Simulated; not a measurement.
# ErH: a trial structure relaxed, part 2 of 2

Aim: relax a trial structure of ErH and see where it ends.

DFT PBE, scalar-relativistic, plane waves, PAW; 4f electrons in the core of a trivalent norm-conserving potential. The steps go on from the part before.

### 4 Relaxation on the finer mesh

The end of the coarse run is made exact in the group found at a tolerance of 0.06 Å and reduced to its primitive cell.

input.yaml reads:

```yaml
crystal:
  lattice:
    - [3.13577122, 0.0, 0.0]
    - [0.0, 3.13577122, 0.0]
    - [0.0, 0.0, 3.13577122]
  atoms:
    - { symbol: Er, position: [0.0, 0.0, 0.0] }
    - { symbol: H, position: [0.5, 0.5, 0.5] }
basis:
  ecutwfc: 770
kpoints:
  mp_grid: { grid: [18, 18, 18] }
hamiltonian:
  xc: pbe
  pseudopotentials:
    kind: paw
    paw: { Er: "pseudopotentials/pbe/nc/lanthanide_3plus/Er.nc.paw" }
scf:
  occupations: { method: gaussian, width: 0.1 }
output:
  forces: true
  stress: true
  eigenvalues: true
  write_density: true
  write_potential: true
  elf: true
  volumetric_format: npy
relax:
  adjacent_minimum: "off"
  f_tol: 0.01
  max_steps: 80
  cell: { stress_tol: 0.05 }
```

Command:

```console
$ dft run input.yaml --threads 1 --pin off --max-ram 2560MiB --backend cpu --events-out ev --progress --plain --runs-dir out
```

What it wrote:

```text
Warning: RAYON_NUM_THREADS=1 ignored (pool sized by the plan → 1); use --threads N
Er: read from a norm-conserving record beside PAW files; such a site has no one-centre terms, and under a hybrid no exact exchange with its core (scaled_semilocal), whatever hamiltonian.pseudopotentials.frozen_core_exchange says
Engine: dft, x86_64-unknown-linux-gnu
Pseudopotentials: kind: paw
Pseudopotential: Er, nc, valence charge 11, recommended cutoff 761.918815 eV (normal), <dir>
Pseudopotential: H, paw, valence charge 1, recommended cutoff 420 eV (normal), H.paw
Functional definition: PBE
  parameter kappa = 0.804
  parameter beta = 0.06672455060314922
  exchange = pbe_x(kappa = kappa, mu = beta*pi^2/3)
  correlation = pbe_c(beta = beta)
Crystal: 2 atoms, lattice volume = 30.834 Å³
Basis set: ecut = 770 eV, 1503 PW (Γ), exchange–correlation on 60×60×60 points (8 copies of the dense FFT grid, shifted against one another)
Bands: 10, of which v1, the nominal top of the filled ones, is band 6 counted from 1 (5 counted from 0)
Symmetry: 48 space group operations
Space group: Pm-3m (ITA 221), of the structure as read, at distance tolerance 3.1e-5 Å
k-points: 220 of 5832
Non-local potential: Er, projectors of the file, l = 0: 2, l = 1: 2, l = 2: 2, l = 3: 1
Non-local potential: H, projectors of the file, l = 0: 2, l = 1: 1
PAW form: soft (Blöchl's): semilocal exchange-correlation on the pseudo side does not see the compensation charge
PAW one-centre angular grid: H, 110 points (default); XC on 64 Gauss nodes
Initial density: superposition of atomic densities (chi_scale 0.1, normalization cell, long waves kept (reshape's long-wave potential 0.00 eV rms))
Initial wavefunctions: pseudopotential atomic-orbital guess
Functional: x = pbe(κ = 0.804, μ = 0.2195149727645171), c = pbe(β = 0.06672455060314922)
SCF iter   1: F=—  HF=-1243.789485 eV  |F-HF|=—  |Δ(HF+E_count)|=         —  Δρ=2.32e-2  dr2=1.94e-1  ethr=3.10e-3  ⟨swp⟩=5.1  Hψ=12427  notcnv=0
preconditioner: auto → none  [metal: Δε(μ)=0.012 eV  Ē_g=6.179 eV  σ=0.100 eV  W_gap=0.07  n_scr=6 (ndim 8)  ℏωp=13.4 eV  f_vac=0.000  D(μ)=2.01/eV (n_scr^D=18)  sad-step TF]
SCF iter   2: F=—  HF=-1243.744183 eV  |F-HF|=—  |Δ(HF+E_count)|=   4.53e-2  Δρ=1.24e-2  dr2=5.57e-2  ethr=1.62e-3  ⟨swp⟩=1.4  Hψ=4079  notcnv=0  defer=1
SCF iter   3: F=—  HF=-1243.730982 eV  |F-HF|=—  |Δ(HF+E_count)|=   1.32e-2  Δρ=1.60e-3  dr2=3.00e-4  ethr=4.64e-4  ⟨swp⟩=3.0  Hψ=4125  notcnv=0  defer=8
SCF iter   4: F=—  HF=-1243.731235 eV  |F-HF|=—  |Δ(HF+E_count)|=   2.53e-4  Δρ=1.87e-4  dr2=9.96e-6  ethr=2.50e-6  ⟨swp⟩=2.2  Hψ=3737  notcnv=0  defer=8
SCF iter   5: F=—  HF=-1243.731231 eV  |F-HF|=—  |Δ(HF+E_count)|=   4.25e-6  Δρ=2.19e-5  dr2=9.92e-8  ethr=8.33e-10  ⟨swp⟩=9.7  Hψ=18046  notcnv=0
SCF iter   6: F=-1243.731231 eV  HF=-1243.731231 eV  |F-HF|=3.77e-10  |Δ(HF+E_count)|=   8.49e-9  Δρ=2.62e-6  dr2=9.57e-10  ethr=8.26e-10  ⟨swp⟩=6.7  Hψ=11932  notcnv=0
SCF 1 converged in 6 iterations: F = -1243.731231 eV  dr2 = 9.57e-10
relax step   1: F+E_penalty+E_count = -1243.73123116 eV  Δ(F+E_penalty+E_count) = +0.000e0 eV  max|allowed force component| = 6.738e-31 eV/Å  Δτ_max = 0.0000 Å  P = -0.251 GPa  Ω = 30.834 Å³  (6 SCF iters, dr2 threshold 1.00e-7 eV, accepted)
Crystal: 2 atoms, lattice volume = 30.608 Å³
Initial density: handed on by an earlier stage of this run
Initial wavefunctions: those handed on with the density
iter 1 solved again at ethr=1.00e-7 eV; its pass at ethr=3.10e-3 eV (dr2=1.20e-5 eV) is discarded
SCF iter   1: F=—  HF=-1243.731344 eV  |F-HF|=—  |Δ(HF+E_count)|=         —  Δρ=2.51e-4  dr2=1.01e-5  ethr=1.00e-7  ⟨swp⟩=3.2  Hψ=17117  notcnv=0
preconditioner: auto → none  [metal: Δε(μ)=0.021 eV  Ē_g=6.008 eV  σ=0.100 eV  W_gap=0.12  n_scr=6 (ndim 8)  ℏωp=13.4 eV  f_vac=0.000  D(μ)=1.88/eV (n_scr^D=18)]
SCF iter   2: F=—  HF=-1243.731343 eV  |F-HF|=—  |Δ(HF+E_count)|=   5.31e-7  Δρ=1.15e-4  dr2=2.24e-6  ethr=8.43e-8  ⟨swp⟩=1.0  Hψ=2200  notcnv=0
SCF iter   3: F=-1243.731343 eV  HF=-1243.731343 eV  |F-HF|=5.12e-8  |Δ(HF+E_count)|=   1.50e-7  Δρ=1.52e-5  dr2=7.71e-8  ethr=1.31e-9  ⟨swp⟩=8.0  Hψ=14059  notcnv=0
SCF 2 converged in 3 iterations: F = -1243.731343 eV  dr2 = 7.71e-8
relax step   2: F+E_penalty+E_count = -1243.73134315 eV  Δ(F+E_penalty+E_count) = -1.120e-4 eV  max|allowed force component| = 6.574e-32 eV/Å  Δτ_max = 0.0000 Å  P = +0.109 GPa  Ω = 30.608 Å³  energy of the carried Pulay correction = +1.040e-5 eV  (3 SCF iters, dr2 threshold 1.57e-7 eV, accepted)
Crystal: 2 atoms, lattice volume = 30.676 Å³
iter 1 solved again at ethr=1.04e-8 eV; its pass at ethr=3.10e-3 eV (dr2=1.25e-6 eV) is discarded
SCF iter   1: F=—  HF=-1243.731363 eV  |F-HF|=—  |Δ(HF+E_count)|=         —  Δρ=6.68e-5  dr2=7.40e-7  ethr=1.04e-8  ⟨swp⟩=3.5  Hψ=17194  notcnv=0
preconditioner: auto → none  [metal: Δε(μ)=0.020 eV  Ē_g=5.998 eV  σ=0.100 eV  W_gap=0.11  n_scr=6 (ndim 8)  ℏωp=13.4 eV  f_vac=0.000  D(μ)=1.88/eV (n_scr^D=18)]
SCF iter   2: F=—  HF=-1243.731363 eV  |F-HF|=—  |Δ(HF+E_count)|=   4.93e-8  Δρ=3.16e-5  dr2=1.68e-7  ethr=6.17e-9  ⟨swp⟩=1.0  Hψ=2200  notcnv=0
SCF iter   3: F=-1243.731363 eV  HF=-1243.731363 eV  |F-HF|=8.32e-11  |Δ(HF+E_count)|=  2.60e-10  Δρ=9.29e-7  dr2=1.32e-10  ethr=2.46e-10  ⟨swp⟩=6.5  Hψ=12192  notcnv=0
SCF 3 converged in 3 iterations: F = -1243.731363 eV  dr2 = 1.32e-10
relax step   3: F+E_penalty+E_count = -1243.73136282 eV  Δ(F+E_penalty+E_count) = -1.967e-5 eV  max|allowed force component| = 1.890e-31 eV/Å  Δτ_max = 0.0000 Å  P = -0.001 GPa  Ω = 30.676 Å³  energy of the carried Pulay correction = +7.268e-6 eV  (3 SCF iters, dr2 threshold 2.95e-8 eV, accepted)
Initial wavefunctions: pseudopotential atomic-orbital guess (no wavefunctions were taken with the density)
iter 1 solved again at ethr=5.98e-8 eV; its pass at ethr=3.10e-3 eV (dr2=7.17e-6 eV) is discarded
SCF iter   1: F=—  HF=-1243.731355 eV  |F-HF|=—  |Δ(HF+E_count)|=         —  Δρ=3.52e-6  dr2=3.34e-10  ethr=5.98e-8  ⟨swp⟩=3.0  Hψ=19657  notcnv=0
eigensolver tolerance schedule: the retry pair's looser diagonalisation over-reported the residual by 21503.78 of it (diagonalisation noise at 0.71 of the residual, at the tolerance the schedule requests for it); recorded, not acted on — ethr = c·dr2/N_el stays at c = 1.0e-1
SCF iter   2: F=—  HF=-1243.731356 eV  |F-HF|=—  |Δ(HF+E_count)|=   9.98e-7  Δρ=1.79e-6  dr2=8.33e-11  ethr=2.78e-12  ⟨swp⟩=3.4  Hψ=4452  notcnv=0
SCF iter   3: F=-1243.731356 eV  HF=-1243.731356 eV  |F-HF|=1.59e-12  |Δ(HF+E_count)|=  4.16e-10  Δρ=1.61e-7  dr2=2.87e-12  ethr=1.00e-12  ⟨swp⟩=5.2  Hψ=12898  notcnv=0
SCF 4 converged in 3 iterations: F = -1243.731356 eV  dr2 = 2.87e-12
relax step   4: F+E_penalty+E_count = -1243.73135586 eV  Δ(F+E_penalty+E_count) = +6.964e-6 eV  max|allowed force component| = 4.109e-32 eV/Å  Δτ_max = 0.0000 Å  P = -0.002 GPa  Ω = 30.676 Å³  stress off target by 1.58e-3 GPa  SCF on the basis re-selected at this cell (its energy is not comparable with the rows above)  (3 SCF iters)
basis re-selected at this cell: Δ(F+E_penalty+E_count) = +6.964e-6 eV, ΔP = -0.001 GPa vs the last step (what re-selecting the basis moved, of the pressure what is left beyond the Pulay correction that the steps carried, after the strain that the cell walked since its last selection, with what the two solves' SCF thresholds leave and, on support functions, any second-order correction that the steps lacked; it is no measure of the basis error at this ecutwfc). This SCF's stress stands 1.58e-3 GPa from its target on what of the cell is left free (relax.cell.stress_tol is 5.00e-2 GPa) and its largest allowed force component is 4.11e-32 eV/Å (relax.f_tol is 1.00e-2 eV/Å): within both
SCF converged after 3 iterations
Free energy (F): -1243.731356 eV
Harris-Foulkes:  -1243.731356 eV  (|F-HF|=1.59e-12)
Internal energy: -1243.721977 eV  (E = F + TS)
E sigma→0 (E₀):  -1243.726666 eV
Entropy (-TS):   -0.009379 eV (-4.690 meV/atom)
Fermi energy:    10.881808 eV
--- Per-component energies (eV) ---
  E_band       = -131.778982
  E_kinetic    = 318.382067
  E_local      = -569.733165  (includes V_loc(G=0)·N_el)
  E_nonlocal   = -4.612146
  E_hartree    = 172.234809
  E_xc         = -322.888292
  E_vxc        = -219.796800  (∫ρ·V_xc dr)
  E_paw        = -0.394851  (= ΣΔE_a)
  E_vpaw       = -0.488588  (= ΣTr[D̂ρ^β])
  E_aug_tail   = 0.000005  (compensation charges beyond the density's cutoff)
  E_ewald      = -836.710404
  E_smearing   = -0.009379  (= −TS)
  E_closure    = -0.000000  (closes the sum)
  Σ components = -1243.731356   (vs F -1243.731356, Δ=0.00e0)
--- Forces (eV/Å), atoms counted from 1 ---
  atom   1  Er     0.00000000    -0.00000000     0.00000000
  atom   2  H      0.00000000     0.00000000     0.00000000
  max |Σ_I F_I| component: 1.31e-31 eV/Å
--- Stress (GPa, compression-positive) ---
       -0.001577      -0.000000       0.000000
       -0.000000      -0.001577       0.000000
        0.000000       0.000000      -0.001577
  P = ⅓ Tr σ = -0.0016 GPa (-0.016 kbar)
--- Band table (eV; the first three rows and the last of 220) ---
  k-point 0: bands = ["-40.0895", "-13.5435", "-13.5435", "-13.5435", "3.0165", "10.0682", "10.0682", "16.5555", "17.3514", "17.3514"]
  k-point 1: bands = ["-40.0877", "-13.5740", "-13.5410", "-13.5410", "3.0805", "10.0915", "10.1287", "16.3553", "17.1310", "17.1310"]
  k-point 2: bands = ["-40.0823", "-13.6607", "-13.5337", "-13.5337", "3.2681", "10.1599", "10.2834", "15.8954", "16.6129", "16.6129"]
  k-point 219: bands = ["-39.9085", "-14.2060", "-14.2060", "-14.2060", "8.3874", "9.6409", "9.6409", "9.6409", "19.6305", "19.6305"]
--- Relaxed structure (3 steps of the walk, 3 accepted, 1 SCFs on fresh bases) ---
  F+E_penalty+E_count = -1243.73135586 eV   max|allowed force component| = 4.109e-32 eV/Å   (the final SCF, on the basis selected at the relaxed cell)
  cell:  # Å, volume = 30.6763 Å³
    - [3.1304072070193634, 0.0, 0.0]
    - [-3.209883240645393e-35, 3.1304072070193634, 3.209883240645393e-35]
    - [0.0, 3.209883240645393e-35, 3.1304072070193634]
  atoms:
    - { symbol: Er, position: [-5.118171919201668e-36, 3.198857449496623e-36, 2.9093439020448353e-49] }
    - { symbol: H, position: [0.5, 0.5, 0.5] }
```

It took 76 s on 1 thread of Intel Xeon at 2.50GHz (Skylake/Cascade Lake), shared host; peak memory 0.47 GiB.

Step by step:

| step | E - E(step 1) (eV/cell) | largest force component (eV/Å) | pressure (GPa) | volume (Å³) |
| --- | --- | --- | --- | --- |
| 1 | 0.0000 | 0.0000 | -0.25 | 30.83 |
| 2 | -0.0001 | 0.0000 | 0.11 | 30.61 |
| 3 | -0.0001 | 0.0000 | 0.00 | 30.68 |
| 4 | -0.0001 | 0.0000 | 0.00 | 30.68 |

Step 1 is the start. Step 4 repeats the geometry before it on a plane-wave basis chosen anew for that cell, so its energy need not be comparable with the rows above.

|  | before | after | change |
| --- | --- | --- | --- |
| a (Å) | 3.136 | 3.130 | -0.2 % |
| b (Å) | 3.136 | 3.130 | -0.2 % |
| c (Å) | 3.136 | 3.130 | -0.2 % |
| volume (Å³/atom) | 15.42 | 15.34 | -0.5 % |
| shortest distance (Å) | 2.716 | 2.711 | -0.2 % |
| space group (0.01 Å) | Pm-3m | Pm-3m | same |

The run keeps the 48 symmetry operations of the start, so it could not have lowered the symmetry.

Density in a lattice plane of the grid's cell (edges 3.13 and 3.13 Å, at 0.000 of the third edge), which holds Er.

Values in e/Å³, 12 rows by 12 columns:
```
2.13 2.78 2.83 1.33 0.46 0.21 0.16 0.21 0.46 1.33 2.83 2.78
3.06 2.83 1.89 0.75 0.30 0.16 0.14 0.16 0.30 0.75 1.89 2.83
1.66 1.33 0.75 0.33 0.17 0.13 0.12 0.13 0.17 0.33 0.75 1.33
0.55 0.46 0.30 0.17 0.12 0.11 0.10 0.11 0.12 0.17 0.30 0.46
0.23 0.21 0.16 0.13 0.11 0.10 0.10 0.10 0.11 0.13 0.16 0.21
0.17 0.16 0.14 0.12 0.10 0.10 0.10 0.10 0.10 0.12 0.14 0.16
0.23 0.21 0.16 0.13 0.11 0.10 0.10 0.10 0.11 0.13 0.16 0.21
0.55 0.46 0.30 0.17 0.12 0.11 0.10 0.11 0.12 0.17 0.30 0.46
1.66 1.33 0.75 0.33 0.17 0.13 0.12 0.13 0.17 0.33 0.75 1.33
3.06 2.83 1.89 0.75 0.30 0.16 0.14 0.16 0.30 0.75 1.89 2.83
2.13 2.78 2.83 1.33 0.46 0.21 0.16 0.21 0.46 1.33 2.83 2.78
1.06 2.13 3.06 1.66 0.55 0.23 0.17 0.23 0.55 1.66 3.06 2.13
```
Columns run along the first of these edges and rows up along the second, over one cell in 12 and 12 even steps from the bottom left corner. Atoms in the plane (fractional): Er at (1.00, 0.00).

ELF in the same plane.

Values, 12 rows by 12 columns:
```
0.30 0.56 0.83 0.77 0.39 0.23 0.26 0.23 0.39 0.77 0.83 0.56
0.79 0.83 0.80 0.55 0.23 0.19 0.25 0.19 0.23 0.55 0.80 0.83
0.83 0.77 0.55 0.23 0.13 0.18 0.25 0.18 0.13 0.23 0.55 0.77
0.47 0.39 0.23 0.13 0.14 0.22 0.28 0.22 0.14 0.13 0.23 0.39
0.25 0.23 0.19 0.18 0.22 0.28 0.31 0.28 0.22 0.18 0.19 0.23
0.27 0.26 0.25 0.25 0.28 0.31 0.32 0.31 0.28 0.25 0.25 0.26
0.25 0.23 0.19 0.18 0.22 0.28 0.31 0.28 0.22 0.18 0.19 0.23
0.47 0.39 0.23 0.13 0.14 0.22 0.28 0.22 0.14 0.13 0.23 0.39
0.83 0.77 0.55 0.23 0.13 0.18 0.25 0.18 0.13 0.23 0.55 0.77
0.79 0.83 0.80 0.55 0.23 0.19 0.25 0.19 0.23 0.55 0.80 0.83
0.30 0.56 0.83 0.77 0.39 0.23 0.26 0.23 0.39 0.77 0.83 0.56
0.01 0.30 0.79 0.83 0.47 0.25 0.27 0.25 0.47 0.83 0.79 0.30
```
Columns run along the first of these edges and rows up along the second, over one cell in 12 and 12 even steps from the bottom left corner. Atoms in the plane (fractional): Er at (1.00, 0.00).

Both are smooth fields of the valence electrons: close to the nuclei they are not physical.

Outside the cores ELF peaks at 1.00 at H.

### 5 A run with other settings

input.yaml: that of step 4 with these lines changed.

```diff
@@ -9,3 +9,3 @@
 basis:
-  ecutwfc: 770
+  ecutwfc: "40 Ry/bohr"
 kpoints:
@@ -19,10 +19,7 @@
   occupations: { method: gaussian, width: 0.1 }
+  max_iter: 100
 output:
   forces: true
+  eigenvalues: true
   stress: true
-  eigenvalues: true
-  write_density: true
-  write_potential: true
-  elf: true
-  volumetric_format: npy
 relax:
```

Command:

```console
$ dft run input.yaml --threads 1 --pin off --max-ram 2560MiB --backend cpu --events-out ev --progress --plain --runs-dir out
```

What it wrote:

```text
Error: YAML parse error: error: line 10 column 12: unknown unit factor `Ry/bohr`
  --> <input>:10:12
   |
 8 |     - { symbol: H, position: [0.5, 0.5, 0.5] }
 9 | basis:
10 |   ecutwfc: "40 Ry/bohr"
   |            ^ unknown unit factor `Ry/bohr`
11 | kpoints:
12 |   mp_grid: { grid: [18, 18, 18] }
   |
```

Wall time 0.05 s (1 thread of Intel Xeon at 2.50GHz (Skylake/Cascade Lake), shared host); peak memory 0.026 GiB.

### 6 Why it ended so

The run ended at the input check. It says: «line 10 column 12: unknown unit factor `Ry/bohr`»

The suspect setting: basis.ecutwfc is 40 Ry/bohr. A slip in the unit of the value.

Fix: set basis.ecutwfc to 770.

### 7 Summary of results

The summary covers parts 1 to 2. Changes of volume or cell count from the first structure of part 1.

```
                                                              quantity                                                                      value
                                symmetry at the end (tolerance 0.05 Å)                                                space group Pm-3m (No. 221)
                                                     conventional cell  a = 3.130 Å, b = 3.130 Å, c = 3.130 Å, α = 90.00°, β = 90.00°, γ = 90.00°
                                                                volume                                                              15.34 Å³/atom
energy over the elements (uncorrected; H, N, O, F and Cl as molecules)                                                              +0.27 eV/atom
                                                       gap on the mesh                                                               none (metal)
```

In words: The space group Pm-3m (No. 221) is kept, and the volume per atom shrinks by 24.0 % from the first guess. The formation energy is positive, so the separate elements lie lower. No finished test with a distortion of lower symmetry is shown, so the end may be a saddle point. The runs treat Er without spin-orbit coupling. The lanthanide's 4f electrons sit in the core of its potential, so it is trivalent by construction and shows no f bands or moments.

